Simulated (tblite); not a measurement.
# C3H11NPSi: the cost of one run

The runs use tblite 0.8.0 and PySCF 2.14.0, with density-fitted response routines of our own; the level of theory stands in each step. All values are computed, except where a source is named. Atoms count from 0, in the outputs and in this text.

### 1 The starting structure

17 atoms, charge 0, multiplicity 2; geometry from: force field or distance geometry start.

Bonds of the start (Å): C0–C1 1.51, C1–C2 1.50, C2–N3 1.42, N3–Si4 1.78, Si4–P5 2.15, C0–H6 1.14, C0–H7 1.10, C0–H8 1.10, C1–H9 1.12, C1–H10 1.12, C2–H11 1.13, C2–H12 1.11, N3–H13 1.02, Si4–H14 1.48, Si4–H15 1.48, P5–H16 1.39.

### 2 Optimising the geometry with GFN2-xTB

The job: settings as JSON, then the geometry in Å.

```
{"job": {"kind": "relax", "xc": "GFN2-xTB", "basis": "xTB"}, "charge": 0, "multiplicity": 2}
C     -2.138500     0.125700     0.971700
C     -1.733600    -0.332000    -0.411200
C     -0.290200    -0.078700    -0.741800
N      0.653800    -0.697200     0.126200
Si     2.282600    -0.269900    -0.440500
P      3.534700     0.493700     1.132300
H     -3.133000     0.678100     0.905100
H     -2.353700    -0.719700     1.645300
H     -1.422100     0.831600     1.424200
H     -2.014100    -1.408300    -0.569300
H     -2.351300     0.256100    -1.133100
H     -0.072200    -0.451600    -1.782800
H     -0.076800     1.010500    -0.735600
H      0.498100    -0.538600     1.126800
H      2.213600     0.718000    -1.542700
H      2.930800    -1.478900    -0.993000
H      3.464900     1.873200     1.307400
```

Command:

```console
OMP_NUM_THREADS=1 python probes_run.py task.json out
```

The driver reads the jobs from task.json and runs them one after another.

**Question.** How long does this first job take on 1 thread of AMD EPYC 7B13, shared host?

About 1.6 s.
